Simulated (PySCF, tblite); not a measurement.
# C₆H₉PS: geometry, infrared bands and NMR shifts

What infrared bands and NMR shifts should C₆H₉PS (`C=CC1=CC[P@H](=S)C1`) show?

The runs use tblite 0.8.0 and PySCF 2.14.0, with density-fitted response routines of our own; the level of theory stands in each step. All values are computed, except where a source is named. Atoms count from 0, in the outputs and in this text.

**1. The starting structure**

17 atoms, charge 0, multiplicity 1; geometry from: force field or distance geometry start.

Bonds of the start (Å): C0–C1 1.34, C1–C2 1.43, C2–C3 1.34, C3–C4 1.49, C4–P5 1.83, P5–S6 1.95, P5–C7 1.83, C7–C2 1.50, C0–H8 1.08, C0–H9 1.08, C1–H10 1.10, C3–H11 1.09, C4–H12 1.10, C4–H13 1.09, P5–H14 1.42, C7–H15 1.08, C7–H16 1.09.

**2. Relaxing the molecule with GFN2-xTB**

Job settings and geometry (Å):

```
{"job": {"kind": "relax", "xc": "GFN2-xTB", "basis": "xTB"}, "charge": 0, "multiplicity": 1}
C      2.821800     0.564400    -0.117700
C      1.777800     0.462900     0.720800
C      0.438100     0.096500     0.373500
C     -0.543900    -0.023800     1.280000
C     -1.904500    -0.429100     0.816200
P     -1.788600    -0.215400    -0.994000
S     -2.630400    -1.603700    -2.065000
C      0.041800    -0.161900    -1.053600
H      2.730600     0.385200    -1.181700
H      3.793600     0.837500     0.257700
H      1.970900     0.646500     1.785100
H     -0.379700     0.113000     2.352400
H     -2.681800     0.234500     1.219400
H     -2.115400    -1.462300     1.088000
H     -2.320500     1.044200    -1.369000
H      0.333500     0.639600    -1.722300
H      0.449800    -1.116100    -1.399800
```

Started as:

```sh
OMP_NUM_THREADS=1 python probes_run.py task.json out
```

This one command runs all jobs of the session in turn.

The log of the run:

```text
step      E/eV     max force
  0    -630.59861    1.927
  1    -630.66716    0.673
  2    -630.69370    0.803
  3    -630.72799    0.406
  4    -630.74613    0.281
  5    -630.75169    0.165
  6    -630.75394    0.137
  7    -630.75569    0.112
  8    -630.75738    0.096
  9    -630.75882    0.090
 10    -630.75987    0.094
 11    -630.76081    0.077
 12    -630.76164    0.066
 13    -630.76240    0.065
 14    -630.76298    0.062
 15    -630.76335    0.047
 16    -630.76355    0.041
 17    -630.76371    0.043
 18    -630.76388    0.041
 19    -630.76407    0.041
 20    -630.76428    0.040
 21    -630.76447    0.033
 22    -630.76464    0.025
 23    -630.76477    0.031
 24    -630.76488    0.025
 25    -630.76497    0.019
 26    -630.76506    0.025
 27    -630.76514    0.027
 28    -630.76522    0.022
 29    -630.76530    0.025
 30    -630.76539    0.026
 31    -630.76554    0.033
 32    -630.76574    0.040
 33    -630.76595    0.035
 34    -630.76614    0.040
 35    -630.76633    0.036
 36    -630.76656    0.044
 37    -630.76682    0.045
 38    -630.76706    0.035
 39    -630.76723    0.029
 40    -630.76737    0.034
 41    -630.76752    0.045
 42    -630.76768    0.039
 43    -630.76785    0.029
 44    -630.76803    0.032
 45    -630.76829    0.055
 46    -630.76870    0.086
 47    -630.76920    0.091
 48    -630.76969    0.061
 49    -630.77009    0.044
 50    -630.77045    0.049
 51    -630.77086    0.065
 52    -630.77126    0.068
 53    -630.77157    0.043
 54    -630.77184    0.040
 55    -630.77213    0.047
 56    -630.77244    0.047
 57    -630.77263    0.057
 58    -630.77282    0.025
 59    -630.77292    0.021
 60    -630.77304    0.025
 61    -630.77315    0.027
 62    -630.77325    0.023
 63    -630.77331    0.018
 64    -630.77336    0.015
 65    -630.77341    0.017
 66    -630.77345    0.012
 67    -630.77347    0.012
 68    -630.77349    0.012
 69    -630.77351    0.012
 70    -630.77353    0.009
```

Along the way: (not every step is listed)

```csv
step,energy from step 0 (eV),largest force (eV/Å)
0,0.0000,1.9271
1,-0.0685,0.6734
2,-0.0951,0.8033
3,-0.1294,0.4059
4,-0.1475,0.2806
5,-0.1531,0.1645
6,-0.1553,0.1365
7,-0.1571,0.1123
8,-0.1588,0.0963
13,-0.1638,0.0652
18,-0.1653,0.0408
23,-0.1662,0.0309
28,-0.1666,0.0221
33,-0.1673,0.0352
38,-0.1685,0.0346
43,-0.1692,0.0295
48,-0.1711,0.0613
53,-0.1730,0.0426
58,-0.1742,0.0247
63,-0.1747,0.0185
65,-0.1748,0.0166
66,-0.1748,0.0121
67,-0.1749,0.0124
68,-0.1749,0.0124
69,-0.1749,0.0121
70,-0.1749,0.0095
```

Close pairs (by a distance rule), those that changed most:

```csv
bond,before (Å),after (Å),change (Å)
C4–P5,1.826,1.847,+0.020
C1–C2,1.432,1.449,+0.017
P5–S6,1.945,1.928,-0.017
P5–H14,1.418,1.403,-0.015
C1–H10,1.097,1.082,-0.015
C3–H11,1.093,1.079,-0.015
C0–C1,1.343,1.329,-0.014
P5–C7,1.832,1.844,+0.012
```

The final coordinates are the input of the step that follows.

**3. Vibrational analysis with GFN2-xTB**

Job settings and geometry (Å):

```
{"job": {"kind": "ir", "xc": "GFN2-xTB", "basis": "xTB"}, "charge": 0, "multiplicity": 1}
C      2.795938     0.577001    -0.125283
C      1.765397     0.550299     0.713421
C      0.420557     0.127212     0.379633
C     -0.559448     0.007172     1.282784
C     -1.887332    -0.486994     0.807192
P     -1.797606    -0.225770    -1.018684
S     -2.784445    -1.371476    -2.215156
C      0.046287    -0.238172    -1.034137
H      2.712685     0.278392    -1.156479
H      3.772168     0.893514     0.198774
H      1.904387     0.848721     1.744620
H     -0.421378     0.226843     2.330056
H     -2.734550     0.029162     1.264887
H     -2.010460    -1.560900     0.996378
H     -2.063853     1.148327    -1.109434
H      0.447785     0.455790    -1.775458
H      0.386871    -1.247091    -1.293023
```

The log of the run:

```text
mode    cm-1     km/mol
  1      58.3      6.02
  2     103.1      1.10
  3     134.2      4.32
  4     213.1      3.75
  5     237.6      4.41
  6     251.1      0.86
  7     353.5      4.04
  8     399.2      2.38
  9     477.4      3.89
 10     561.4      2.15
 11     643.3      6.38
 12     683.3      7.26
 13     692.5      1.61
 14     757.1      4.15
 15     763.2     22.51
 16     779.3     34.33
 17     819.1     50.20
 18     865.7      1.06
 19     887.3     16.58
 20     891.7     13.09
 21     919.5    195.54
 22    1002.4      5.33
 23    1007.6     15.66
 24    1025.6      7.59
 25    1055.5      3.18
 26    1066.9     13.06
 27    1149.8     12.59
 28    1183.9     46.69
 29    1207.0      2.84
 30    1293.9      2.82
 31    1307.0      5.55
 32    1404.9      2.88
 33    1411.2      7.65
 34    1419.2      2.13
 35    1651.9     23.04
 36    1665.4      2.92
 37    2191.8    205.36
 38    2896.6      9.90
 39    2917.8      9.27
 40    2955.2      9.15
 41    2962.4      5.70
 42    3057.4     29.79
 43    3092.7     35.09
 44    3111.9     11.70
 45    3136.8     43.02
```

The strongest bands and the atoms that carry them (share of the mass-weighted mode):

```csv
cm⁻¹,km/mol,atoms
779,34.3,"H11 28 %, P5 16 %, C7 11 %"
819,50.2,"H11 30 %, P5 24 %"
920,195.5,"H14 47 %, P5 16 %"
1184,46.7,"C4 28 %, C3 18 %, H12 12 %, H13 10 %"
2192,205.4,H14 97 %
3057,29.8,H10 91 %
3093,35.1,H11 92 %
3137,43.0,"H9 56 %, H8 33 %"
```

**4. Shielding tensors: PBE0/pcSseg-1**

The job, as its differences from that of step 3:

```diff
@@ -1,2 +1,2 @@
-{"job": {"kind": "ir", "xc": "GFN2-xTB", "basis": "xTB"}, "charge": 0, "multiplicity": 1}
+{"job": {"kind": "nmr", "xc": "PBE0", "basis": "pcSseg-1"}, "charge": 0, "multiplicity": 1}
 C      2.795938     0.577001    -0.125283
```

Level: GIAO PBE0/pcSseg-1 NMR shielding, non-relativistic, gas phase.

The log of the run:

```text
coarse grid: 15344 points
cycle   1  E = -972.8564682825  dE =  1.274e+00  |g| = 4.690e-01  |ddm| = 4.049e+00
cycle   2  E = -972.8173143161  dE =  3.915e-02  |g| = 6.016e-01  |ddm| = 1.869e+00
cycle   3  E = -972.9183393863  dE = -1.010e-01  |g| = 1.219e-01  |ddm| = 1.283e+00
cycle   4  E = -972.9222852538  dE = -3.946e-03  |g| = 3.753e-02  |ddm| = 2.448e-01
cycle   5  E = -972.9226244382  dE = -3.392e-04  |g| = 1.468e-02  |ddm| = 6.028e-02
cycle   6  E = -972.9226802304  dE = -5.579e-05  |g| = 4.666e-03  |ddm| = 1.974e-02
cycle   7  E = -972.9226856564  dE = -5.426e-06  |g| = 1.382e-03  |ddm| = 6.758e-03
final grid: 139272 points
cycle   8  E = -972.9744992407  dE = -3.963e-05  |g| = 9.621e-03  |ddm| = 4.500e-02
cycle   9  E = -972.9744806797  dE =  1.856e-05  |g| = 1.257e-02  |ddm| = 2.814e-02
cycle  10  E = -972.9745232284  dE = -4.255e-05  |g| = 1.651e-03  |ddm| = 1.898e-02
cycle  11  E = -972.9745239676  dE = -7.392e-07  |g| = 2.505e-04  |ddm| = 2.681e-03
cycle  12  E = -972.9745239804  dE = -1.280e-08  |g| = 1.094e-04  |ddm| = 3.455e-04
cycle  13  E = -972.9745239831  dE = -2.691e-09  |g| = 3.736e-05  |ddm| = 1.352e-04
cycle  14  E = -972.9745239834  dE = -3.306e-10  |g| = 1.077e-05  |ddm| = 5.720e-05
converged SCF energy = -972.9745239834

GIAO shielding tensors (ppm)
atom      isotropic    diamagn.    paramagn.     s11        s22        s33       span
  0 C       63.446     255.555    -192.110    -42.012     64.031    168.318    210.330
  1 C       44.559     250.332    -205.773    -67.977     50.680    150.975    218.952
  2 C       40.222     262.848    -222.626    -64.391     50.110    134.947    199.337
  3 C       52.357     254.898    -202.541    -41.647     62.862    135.855    177.502
  4 C      143.536     257.274    -113.738    118.081    141.168    171.359     53.279
  5 P      303.361     961.932    -658.571    148.808    276.327    484.947    336.139
  6 S      762.531    1055.581    -293.050    647.589    813.871    826.133    178.544
  7 C      147.370     254.093    -106.722    123.640    145.965    172.506     48.866
  8 H       26.252      32.762      -6.510     23.151     24.546     31.059      7.908
  9 H       26.172      27.861      -1.690     24.420     24.986     29.109      4.690
 10 H       25.033      31.337      -6.304     23.009     23.639     28.450      5.441
 11 H       25.838      33.708      -7.869     23.400     26.299     27.816      4.415
 12 H       28.811      29.757      -0.946     25.173     27.141     34.119      8.946
 13 H       28.969      30.493      -1.524     25.807     27.611     33.488      7.681
 14 H       24.430      27.690      -3.260     20.421     22.463     30.404      9.983
 15 H       28.933      32.297      -3.363     24.892     28.505     33.403      8.512
 16 H       29.230      31.635      -2.405     25.619     28.628     33.443      7.824
```

Run time: 31 s. Hardware: 1 thread of Arm Neoverse V1, shared host; peak memory 0.86 GiB.

The references, computed at this level on geometries of the same kind, shield at (ppm): ¹H TMS 31.72, ¹³C TMS 186.9, ³¹P H3PO4 318.4, ³³S CS2 504. Their shielding less the atom's gives the shift. The references are single molecules in the gas phase, so shifts against H2O, NH3, PH3, H3PO4 or CFCl3 are not on the usual liquid scales and can be off by tens of ppm.

```csv
atoms,environment,σ (ppm),δ (ppm),δ scaled to CDCl3
C2,fully substituted alkene carbon,40.2,146.7,141.3
C1,alkene CH,44.6,142.4,137.0
C3,alkene CH,52.4,134.6,129.4
C0,terminal =CH2 carbon,63.4,123.5,118.6
C4,allylic sp3 CH2 bonded to P,143.5,43.4,40.4
C7,allylic sp3 CH2 bonded to P,147.4,39.6,36.7
H14,"hydrogen on a phosphorus bonded to 2 C, S, in a 5-membered ring",24.43,7.29,–
H10,hydrogen on an alkene CH,25.03,6.68,6.41
H11,hydrogen on an alkene CH,25.84,5.88,5.65
H9,hydrogen on a terminal =CH2 carbon,26.17,5.55,5.33
H8,hydrogen on a terminal =CH2 carbon,26.25,5.47,5.26
H12,hydrogen on an allylic sp3 CH2 bonded to P,28.81,2.91,2.85
H15,hydrogen on an allylic sp3 CH2 bonded to P,28.93,2.78,2.73
H13,hydrogen on an allylic sp3 CH2 bonded to P,28.97,2.75,2.70
H16,hydrogen on an allylic sp3 CH2 bonded to P,29.23,2.49,2.45
P5,"phosphorus bonded to 2 C, S, H, in a 5-membered ring",303.4,15.0,–
S6,sulfur bonded to P,763,-259,–
```

The scaled column applies a straight-line fit of computed shieldings to shifts measured in CDCl3, with any fitted terms for Cl, Br or S neighbours (root-mean-square error 0.16 ppm for H, 1.9 ppm for C).

The run also stored atomic charges by several schemes (e):

```csv
atoms,Mulliken,IAO,Hirshfeld,ESP fit
C0,-0.12,-0.31,-0.09,-0.25
C1,-0.13,-0.14,-0.05,-0.38
C2,-0.29,0.00,0.00,0.24
C3,-0.06,-0.16,-0.04,-0.29
C4,-0.37,-0.49,-0.11,-0.09
P5,0.46,0.96,0.32,0.03
S6,-0.39,-0.59,-0.33,-0.35
C7,-0.32,-0.50,-0.11,-0.18
```

Mayer bond orders: C0–C1 1.92, C1–C2 1.12, C2–C3 1.75, C3–C4 1.02, C4–P5 0.89, P5–S6 1.72, P5–C7 0.88, C7–C2 1.02.

Ring of atoms C2, C3, C4, P5, C7: NICS(0) -3.0, NICS(1) -3.6, NICS(1)zz -0.7 ppm (means of both faces; NICS(1) differs between them: -5.1 and -2.0).

**5. What came out**

```
                                 quantity                                                     value
strongest single infrared mode (GFN2-xTB)                                     2192 cm⁻¹, 205 km/mol
             zero-point energy (GFN2-xTB)                                             81.0 kcal/mol
   ¹³C shifts against TMS (PBE0/pcSseg-1)                146.7, 142.4, 134.6, 123.5, 43.4, 39.6 ppm
    ¹H shifts against TMS (PBE0/pcSseg-1)  7.29, 6.68, 5.88, 5.55, 5.47, 2.91, 2.78, 2.75, 2.49 ppm
 ³¹P shifts against H3PO4 (PBE0/pcSseg-1)                                                  15.0 ppm
   ³³S shifts against CS2 (PBE0/pcSseg-1)                                                  -259 ppm
```

What this shows: Over 70 steps the energy fell by 0.175 eV; of the close pairs, C4–P5 changed most, 1.826 to 1.847 Å. No mode is imaginary among the 45: a minimum at this level. The strongest single mode, at 2192 cm⁻¹, moves mainly H14. Unscaled tight-binding wavenumbers are off by several per cent, some by more. Its intensities can rank the bands wrongly. At PBE0/pcSseg-1: Shielding is most anisotropic at P5 (span 336 ppm, paramagnetic term -659 ppm).
